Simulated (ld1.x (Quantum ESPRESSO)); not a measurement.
# Ag: generating and testing a PAW potential, part 2 of 2

Do these settings give a usable potential? It is generated, then checked for transferability, scattering, ghosts and hardness.

ld1.x (Quantum ESPRESSO) 7.5; LDA (PW92), scalar-relativistic. Earlier steps stand in the parts before.

### 3 Configuration tests

File Ag.test.in:

```
 &input
   title='Ag', zed=47., rel=1, dft='PW', iswitch=2,
   config='[Kr] 4d10 5s0.5 5p0'
 /
 &test
   file_pseudo='Ag.UPF', nconf=10,
   configts(1)='4p6 4d10 5s0.5 5p0',
   configts(2)='4p6 4d10 5s1 5p0',
   configts(3)='4p6 4d10 5s0 5p0',
   configts(4)='4p6 4d9 5s0 5p0',
   configts(5)='4p6 4d9 5s1 5p1',
   configts(6)='4p5 4d10 5s1 5p0',
   configts(7)='4p6 4d10 5s0 5p1',
   configts(8)='4p6 4d8 5s0 5p0',
   configts(9)='4p6 4d10 5s0.5 5p0', lsdts(9)=1,
   configts(10)='4p6 4d10 5s1 5p0', lsdts(10)=1
 /
```

Command:

```
$ ld1.x < Ag.test.in > Ag.test.out
```

Ag.test.out, the pseudopotential blocks:

```text
     ---------------------- Testing the pseudopotential ----------------------

     Ag
     scalar relativistic calculation

     atomic number is 47.00   valence charge is 17.00
     dft =SLA  PW   NOGX NOGC   lsd =0 sic =0 latt =0  beta=0.20 tr2=1.0E-14
     mesh =1237 r(mesh) =  99.46963 xmin = -7.00 dx = 0.01250

     n l     nl             e AE (Ry)        e PS (Ry)    De AE-PS (Ry)
     2 1     4P   1( 6.00)       -4.60501       -4.60501        0.00000
     3 2     4D   1(10.00)       -0.85463       -0.85463        0.00000
     1 0     5S   1( 0.50)       -0.59253       -0.59254        0.00000
     3 1     5P   1( 0.00)       -0.25660       -0.25660       -0.00000

     eps = 2.8E-15  iter =  5

     Etot =  -10622.034401 Ry,   -5311.017200 Ha, -144520.140400 eV
     Etotps =  -480.400638 Ry,    -240.200319 Ha,   -6536.183662 eV

     Ekin =     327.167788 Ry,     163.583894 Ha,    4451.344523 eV
     Encl =    -713.365971 Ry,    -356.682985 Ha,   -9705.838486 eV
     Ehrt =     193.873383 Ry,      96.936691 Ha,    2637.781751 eV
     Ecxc =    -288.075838 Ry,    -144.037919 Ha,   -3919.471451 eV
     (Ecc =     -14.349003 Ry,      -7.174501 Ha,    -195.228126 eV)

     ---------------------- End of pseudopotential test ----------------------

     ---------------------- Testing the pseudopotential ----------------------

     Ag
     scalar relativistic calculation

     atomic number is 47.00   valence charge is 17.00
     dft =SLA  PW   NOGX NOGC   lsd =0 sic =0 latt =0  beta=0.20 tr2=1.0E-14
     mesh =1237 r(mesh) =  99.46963 xmin = -7.00 dx = 0.01250

     n l     nl             e AE (Ry)        e PS (Ry)    De AE-PS (Ry)
     2 1     4P   1( 6.00)       -4.31201       -4.31236        0.00035
     3 2     4D   1(10.00)       -0.56316       -0.56188       -0.00128
     1 0     5S   1( 1.00)       -0.34639       -0.34748        0.00109
     3 1     5P   1( 0.00)       -0.06192       -0.06167       -0.00026

     eps = 9.7E-15  iter = 20

     Etot =  -10622.268280 Ry,   -5311.134140 Ha, -144523.322487 eV
     Etotps =  -480.634889 Ry,    -240.317445 Ha,   -6539.370804 eV
     dEtot_ae =      -0.233879 Ry
     dEtot_ps =      -0.234251 Ry,   Delta E=       0.000372 Ry

     Ekin =     326.470796 Ry,     163.235398 Ha,    4441.861461 eV
     Encl =    -717.670530 Ry,    -358.835265 Ha,   -9764.404999 eV
     Ehrt =     198.797039 Ry,      99.398519 Ha,    2704.771505 eV
     Ecxc =    -288.232193 Ry,    -144.116097 Ha,   -3921.598772 eV
     (Ecc =     -14.349003 Ry,      -7.174501 Ha,    -195.228126 eV)

     ---------------------- End of pseudopotential test ----------------------

     ---------------------- Testing the pseudopotential ----------------------

     Ag
     scalar relativistic calculation

     atomic number is 47.00   valence charge is 17.00
     dft =SLA  PW   NOGX NOGC   lsd =0 sic =0 latt =0  beta=0.20 tr2=1.0E-14
     mesh =1237 r(mesh) =  99.46963 xmin = -7.00 dx = 0.01250

     n l     nl             e AE (Ry)        e PS (Ry)    De AE-PS (Ry)
     2 1     4P   1( 6.00)       -4.92339       -4.92213       -0.00126
     3 2     4D   1(10.00)       -1.17009       -1.17112        0.00104
     1 0     5S   1( 0.00)       -0.85398       -0.85125       -0.00273
     3 1     5P   1( 0.00)       -0.47141       -0.47130       -0.00011

     eps = 2.4E-15  iter = 11

     Etot =  -10621.673289 Ry,   -5310.836645 Ha, -144515.227224 eV
     Etotps =  -480.040054 Ry,    -240.020027 Ha,   -6531.277657 eV
     dEtot_ae =       0.361112 Ry
     dEtot_ps =       0.360585 Ry,   Delta E=       0.000527 Ry

     Ekin =     328.080901 Ry,     164.040450 Ha,    4463.768054 eV
     Encl =    -708.884450 Ry,    -354.442225 Ha,   -9644.864285 eV
     Ehrt =     188.680462 Ry,      94.340231 Ha,    2567.128469 eV
     Ecxc =    -287.916967 Ry,    -143.958483 Ha,   -3917.309894 eV
     (Ecc =     -14.349003 Ry,      -7.174501 Ha,    -195.228126 eV)

     ---------------------- End of pseudopotential test ----------------------

     ---------------------- Testing the pseudopotential ----------------------

     Ag
     scalar relativistic calculation

     atomic number is 47.00   valence charge is 17.00
     dft =SLA  PW   NOGX NOGC   lsd =0 sic =0 latt =0  beta=0.20 tr2=1.0E-14
     mesh =1237 r(mesh) =  99.46963 xmin = -7.00 dx = 0.01250

     n l     nl             e AE (Ry)        e PS (Ry)    De AE-PS (Ry)
     2 1     4P   1( 6.00)       -5.96126       -5.96368        0.00243
     3 2     4D   1( 9.00)       -2.14255       -2.14359        0.00105
     1 0     5S   1( 0.00)       -1.55281       -1.55327        0.00046
     3 1     5P   1( 0.00)       -1.06417       -1.06429        0.00012

     eps = 4.2E-15  iter = 21

     Etot =  -10620.028009 Ry,   -5310.014005 Ha, -144492.842053 eV
     Etotps =  -478.393626 Ry,    -239.196813 Ha,   -6508.876863 eV
     dEtot_ae =       2.006391 Ry
     dEtot_ps =       2.007013 Ry,   Delta E=      -0.000621 Ry

     Ekin =     324.586929 Ry,     162.293465 Ha,    4416.230154 eV
     Encl =    -689.023473 Ry,    -344.511737 Ha,   -9374.641934 eV
     Ehrt =     172.919305 Ry,      86.459653 Ha,    2352.687002 eV
     Ecxc =    -286.876387 Ry,    -143.438193 Ha,   -3903.152084 eV
     (Ecc =     -14.349003 Ry,      -7.174501 Ha,    -195.228126 eV)

     ---------------------- End of pseudopotential test ----------------------

     ---------------------- Testing the pseudopotential ----------------------

     Ag
     scalar relativistic calculation

     atomic number is 47.00   valence charge is 17.00
     dft =SLA  PW   NOGX NOGC   lsd =0 sic =0 latt =0  beta=0.20 tr2=1.0E-14
     mesh =1237 r(mesh) =  99.46963 xmin = -7.00 dx = 0.01250

     n l     nl             e AE (Ry)        e PS (Ry)    De AE-PS (Ry)
     2 1     4P   1( 6.00)       -4.73517       -4.73675        0.00158
     3 2     4D   1( 9.00)       -0.93002       -0.92649       -0.00352
     1 0     5S   1( 1.00)       -0.51659       -0.52076        0.00417
     3 1     5P   1( 1.00)       -0.16609       -0.16558       -0.00051

     eps = 7.8E-15  iter = 25

     Etot =  -10621.637780 Ry,   -5310.818890 Ha, -144514.744100 eV
     Etotps =  -480.006404 Ry,    -240.003202 Ha,   -6530.819826 eV
     dEtot_ae =       0.396621 Ry
     dEtot_ps =       0.394235 Ry,   Delta E=       0.002386 Ry

     Ekin =     323.849827 Ry,     161.924914 Ha,    4406.201365 eV
     Encl =    -708.659516 Ry,    -354.329758 Ha,   -9641.803900 eV
     Ehrt =     192.399329 Ry,      96.199665 Ha,    2617.726231 eV
     Ecxc =    -287.596044 Ry,    -143.798022 Ha,   -3912.943522 eV
     (Ecc =     -14.349003 Ry,      -7.174501 Ha,    -195.228126 eV)

     ---------------------- End of pseudopotential test ----------------------

     ---------------------- Testing the pseudopotential ----------------------

     Ag
     scalar relativistic calculation

     atomic number is 47.00   valence charge is 17.00
     dft =SLA  PW   NOGX NOGC   lsd =0 sic =0 latt =0  beta=0.20 tr2=1.0E-14
     mesh =1237 r(mesh) =  99.46963 xmin = -7.00 dx = 0.01250

     n l     nl             e AE (Ry)        e PS (Ry)    De AE-PS (Ry)
     2 1     4P   1( 5.00)       -5.33217       -5.33489        0.00272
     3 2     4D   1(10.00)       -1.49409       -1.49374       -0.00035
     1 0     5S   1( 1.00)       -0.97462       -0.97687        0.00226
     3 1     5P   1( 0.00)       -0.55707       -0.55664       -0.00043

     eps = 7.0E-15  iter = 30

     Etot =  -10617.464942 Ry,   -5308.732471 Ha, -144457.969746 eV
     Etotps =  -475.827283 Ry,    -237.913642 Ha,   -6473.959998 eV
     dEtot_ae =       4.569459 Ry
     dEtot_ps =       4.573355 Ry,   Delta E=      -0.003896 Ry

     Ekin =     320.137104 Ry,     160.068552 Ha,    4355.687190 eV
     Encl =    -691.878776 Ry,    -345.939388 Ha,   -9413.490311 eV
     Ehrt =     182.961431 Ry,      91.480715 Ha,    2489.317077 eV
     Ecxc =    -287.047041 Ry,    -143.523521 Ha,   -3905.473954 eV
     (Ecc =     -14.349003 Ry,      -7.174501 Ha,    -195.228126 eV)

     ---------------------- End of pseudopotential test ----------------------

     ---------------------- Testing the pseudopotential ----------------------

     Ag
     scalar relativistic calculation

     atomic number is 47.00   valence charge is 17.00
     dft =SLA  PW   NOGX NOGC   lsd =0 sic =0 latt =0  beta=0.20 tr2=1.0E-14
     mesh =1237 r(mesh) =  99.46963 xmin = -7.00 dx = 0.01250

     n l     nl             e AE (Ry)        e PS (Ry)    De AE-PS (Ry)
     2 1     4P   1( 6.00)       -4.45774       -4.45669       -0.00106
     3 2     4D   1(10.00)       -0.70530       -0.70636        0.00107
     1 0     5S   1( 0.00)       -0.44488       -0.44273       -0.00215
     3 1     5P   1( 1.00)       -0.13623       -0.13620       -0.00003

     eps = 7.4E-15  iter = 15

     Etot =  -10621.972929 Ry,   -5310.986465 Ha, -144519.304037 eV
     Etotps =  -480.339699 Ry,    -240.169849 Ha,   -6535.354536 eV
     dEtot_ae =       0.061472 Ry
     dEtot_ps =       0.060940 Ry,   Delta E=       0.000532 Ry

     Ekin =     328.304897 Ry,     164.152448 Ha,    4466.815675 eV
     Encl =    -716.855200 Ry,    -358.427600 Ha,   -9753.311870 eV
     Ehrt =     196.353849 Ry,      98.176925 Ha,    2671.530214 eV
     Ecxc =    -288.143244 Ry,    -144.071622 Ha,   -3920.388555 eV
     (Ecc =     -14.349003 Ry,      -7.174501 Ha,    -195.228126 eV)

     ---------------------- End of pseudopotential test ----------------------

     ---------------------- Testing the pseudopotential ----------------------

     Ag
     scalar relativistic calculation

     atomic number is 47.00   valence charge is 17.00
     dft =SLA  PW   NOGX NOGC   lsd =0 sic =0 latt =0  beta=0.20 tr2=1.0E-14
     mesh =1237 r(mesh) =  99.46963 xmin = -7.00 dx = 0.01250

     n l     nl             e AE (Ry)        e PS (Ry)    De AE-PS (Ry)
     2 1     4P   1( 6.00)       -7.12416       -7.13098        0.00681  !
     3 2     4D   1( 8.00)       -3.23195       -3.23361        0.00166
     1 0     5S   1( 0.00)       -2.33348       -2.34047        0.00699  !
     3 1     5P   1( 0.00)       -1.75139       -1.75280        0.00141

     eps = 6.1E-15  iter = 23

     Etot =  -10617.349836 Ry,   -5308.674918 Ha, -144456.403643 eV
     Etotps =  -475.713848 Ry,    -237.856924 Ha,   -6472.416625 eV
     dEtot_ae =       4.684565 Ry
     dEtot_ps =       4.686791 Ry,   Delta E=      -0.002226 Ry

     Ekin =     319.613723 Ry,     159.806861 Ha,    4348.566229 eV
     Encl =    -666.024491 Ry,    -333.012245 Ha,   -9061.724834 eV
     Ehrt =     156.333326 Ry,      78.166663 Ha,    2127.023262 eV
     Ecxc =    -285.636406 Ry,    -142.818203 Ha,   -3886.281282 eV
     (Ecc =     -14.349003 Ry,      -7.174501 Ha,    -195.228126 eV)

     ---------------------- End of pseudopotential test ----------------------

     ---------------------- Testing the pseudopotential ----------------------

     Ag
     scalar relativistic calculation

     atomic number is 47.00   valence charge is 17.00
     dft =SLA  PW   NOGX NOGC   lsd =1 sic =0 latt =0  beta=0.20 tr2=1.0E-14
     mesh =1237 r(mesh) =  99.46963 xmin = -7.00 dx = 0.01250

     n l     nl             e AE (Ry)        e PS (Ry)    De AE-PS (Ry)
     2 1     4P   1( 3.00)       -4.60477       -4.60477       -0.00000
     3 2     4D   1( 5.00)       -0.85771       -0.85765       -0.00006
     1 0     5S   1( 0.50)       -0.60532       -0.60538        0.00007
     3 1     5P   1( 0.00)       -0.26734       -0.26733       -0.00001
     2 1     4P   2( 3.00)       -4.60365       -4.60363       -0.00002
     3 2     4D   2( 5.00)       -0.84995       -0.84999        0.00004
     1 0     5S   2( 0.00)       -0.57704       -0.57696       -0.00008
     3 1     5P   2( 0.00)       -0.24300       -0.24299       -0.00001

     eps = 8.6E-15  iter = 13

     Etot =  -10622.037908 Ry,   -5311.018954 Ha, -144520.188123 eV
     Etotps =  -480.404171 Ry,    -240.202085 Ha,   -6536.231722 eV
     dEtot_ae =      -0.003508 Ry
     dEtot_ps =      -0.003532 Ry,   Delta E=       0.000025 Ry

     Ekin =     327.173741 Ry,     163.586871 Ha,    4451.425524 eV
     Encl =    -713.382576 Ry,    -356.691288 Ha,   -9706.064403 eV
     Ehrt =     193.885528 Ry,      96.942764 Ha,    2637.946996 eV
     Ecxc =    -288.080865 Ry,    -144.040432 Ha,   -3919.539839 eV
     (Ecc =     -14.349003 Ry,      -7.174501 Ha,    -195.228126 eV)

     ---------------------- End of pseudopotential test ----------------------

     ---------------------- Testing the pseudopotential ----------------------

     Ag
     scalar relativistic calculation

     atomic number is 47.00   valence charge is 17.00
     dft =SLA  PW   NOGX NOGC   lsd =1 sic =0 latt =0  beta=0.20 tr2=1.0E-14
     mesh =1237 r(mesh) =  99.46963 xmin = -7.00 dx = 0.01250

     n l     nl             e AE (Ry)        e PS (Ry)    De AE-PS (Ry)
     2 1     4P   1( 3.00)       -4.30973       -4.31005        0.00032
     3 2     4D   1( 5.00)       -0.56678       -0.56540       -0.00138
     1 0     5S   1( 1.00)       -0.36614       -0.36734        0.00120
     3 1     5P   1( 0.00)       -0.07547       -0.07517       -0.00030
     2 1     4P   2( 3.00)       -4.30797       -4.30829        0.00032
     3 2     4D   2( 5.00)       -0.55323       -0.55195       -0.00128
     1 0     5S   2( 0.00)       -0.31823       -0.31918        0.00095
     3 1     5P   2( 0.00)       -0.04187       -0.04164       -0.00023

     eps = 6.9E-15  iter = 16

     Etot =  -10622.280122 Ry,   -5311.140061 Ha, -144523.483605 eV
     Etotps =  -480.646796 Ry,    -240.323398 Ha,   -6539.532811 eV
     dEtot_ae =      -0.245721 Ry
     dEtot_ps =      -0.246158 Ry,   Delta E=       0.000437 Ry

     Ekin =     326.481939 Ry,     163.240969 Ha,    4442.013067 eV
     Encl =    -717.726801 Ry,    -358.863401 Ha,   -9765.170605 eV
     Ehrt =     198.847146 Ry,      99.423573 Ha,    2705.453245 eV
     Ecxc =    -288.249079 Ry,    -144.124540 Ha,   -3921.828518 eV
     (Ecc =     -14.349003 Ry,      -7.174501 Ha,    -195.228126 eV)

     ---------------------- End of pseudopotential test ----------------------
```

The tests as a table, with energies relative to 4p6 4d10 5s0.5 5p0. Spin-polarised rows fill open shells by Hund's rule and count from the unpolarised reference.

| valence configuration | charge | ΔE all-electron (eV) | error AE − PS (meV) |
| --- | --- | --- | --- |
| 4p6 4d10 5s1 5p0 | 0 | -3.182 | +5.1 |
| 4p6 4d10 5s0 5p0 | +1 | 4.913 | +7.2 |
| 4p6 4d9 5s0 5p0 | +2 | 27.298 | -8.4 |
| 4p6 4d9 5s1 5p1 | 0 | 5.396 | +32 |
| 4p5 4d10 5s1 5p0 | +1 | 62.171 | -53 |
| 4p6 4d10 5s0 5p1 | 0 | 0.836 | +7.2 |
| 4p6 4d8 5s0 5p0 | +3 | 63.737 | -30 |
| 4p6 4d10 5s0.5 5p0 (spin-polarised) | +0.5 | -0.048 | +0.3 |
| 4p6 4d10 5s1 5p0 (spin-polarised) | 0 | -3.343 | +5.9 |

### 4 Scattering by logarithmic derivatives

Taken from the files of the generation run. The phase is arctan(r·u′/u) with u = r·R, unwrapped, with energies in Ry. A pole is an energy at which the radial function vanishes at the test radius. The pseudo phase is shifted by a multiple of π to meet the all-electron one at the reference energy. Levels narrower than the energy grid can be missing from the poles. Left out: p, where the overlap operator is not positive , so their phases aren't trusted. The last column is the largest difference on the grid between −1 and +1 Ry.

| channel | radius (bohr) | reference (Ry) | poles AE | poles PS | window around the reference with phases within 0.05 rad (Ry) | largest difference near zero (rad) |
| --- | --- | --- | --- | --- | --- | --- |
| s | 2.63 | -0.59 | 1.41 | 1.41 | below 4.6 | 0.000 |
| d | 2.63 | -0.85 | -0.64, 4.92 | -0.64, 3.62 | below 1.6 | 0.001 |

Phases (rad) along the scan:

```tsv
E (Ry)	d AE	d PS	s AE	s PS
-7.00	1.426	1.426	1.420	1.414
-6.48	1.420	1.420	1.409	1.407
-5.96	1.413	1.413	1.399	1.398
-5.44	1.405	1.405	1.388	1.388
-4.92	1.397	1.396	1.376	1.375
-4.40	1.386	1.386	1.360	1.360
-3.88	1.373	1.373	1.341	1.340
-3.36	1.356	1.356	1.315	1.314
-2.84	1.334	1.334	1.278	1.277
-2.32	1.301	1.300	1.221	1.220
-1.80	1.240	1.240	1.119	1.119
-1.28	1.039	1.038	0.887	0.887
-0.76	-1.419	-1.419	0.135	0.135
-0.24	-1.760	-1.760	-0.966	-0.966
0.28	-1.884	-1.884	-1.336	-1.336
0.80	-2.038	-2.039	-1.480	-1.480
1.32	-2.363	-2.375	-1.559	-1.559
1.84	-3.239	-3.328	-1.616	-1.616
2.36	-4.097	-4.193	-1.665	-1.665
2.88	-4.408	-4.497	-1.715	-1.715
3.40	-4.544	-4.654	-1.776	-1.778
3.92	-4.622	-4.808	-1.866	-1.873
4.44	-4.674	-5.287	-2.035	-2.063
4.96	-4.715	-7.341	-2.473	-2.627
```

### 5 Plane-wave convergence, by spherical Bessel functions

A separate test, outside the generator: the pseudo-atom's Hamiltonian at the reference potential is diagonalised in spherical Bessel functions j_l(qr) that vanish at 20 bohr, with q² up to the cutoff.

No cutoffs are read. The overlap operator is not positive in p (lowest eigenvalue -0.427), so the test is not defined there. Ghost test: ghost state, bound below the all-electron valence or empty levels of the same l: s at -128.4 eV (p not tested).

### 6 Results

This closing draws on all 2 parts.

| quantity | value |
| --- | --- |
| cutoffs | not determined |
| bound ghosts | s at -128.36 eV |
| largest test error (AE − PS), unpolarised tests | -53 meV, for 4p5 4d10 5s1 5p0 |
| largest phase difference near zero energy, channels read | 0.001 rad |
| lowest eigenvalue of the overlap (Bessel basis) | -0.427 (p) |

What this shows: A bound ghost (s) makes it unfit for use: electrons can fall into a state that the atom doesn't have. The overlap operator is not positive definite in p, so a plane-wave run would break down once the basis is large enough. By total energies transferability is fair: the largest error is 53 meV on 62.2 eV, for 4p5 4d10 5s1 5p0. That test lies far up in energy; among those under 40 eV, nearer to bonding, the largest error is 32 meV. No cutoffs are read. Near zero energy the phases of the channels with partial waves that could be evaluated agree within 0.001 rad. All of this concerns the isolated atom, not yet a solid.

Cost: the run behind this took 2.2 s of wall time on one thread of Arm Neoverse V2. The machine was shared with other jobs, which can slow a run.
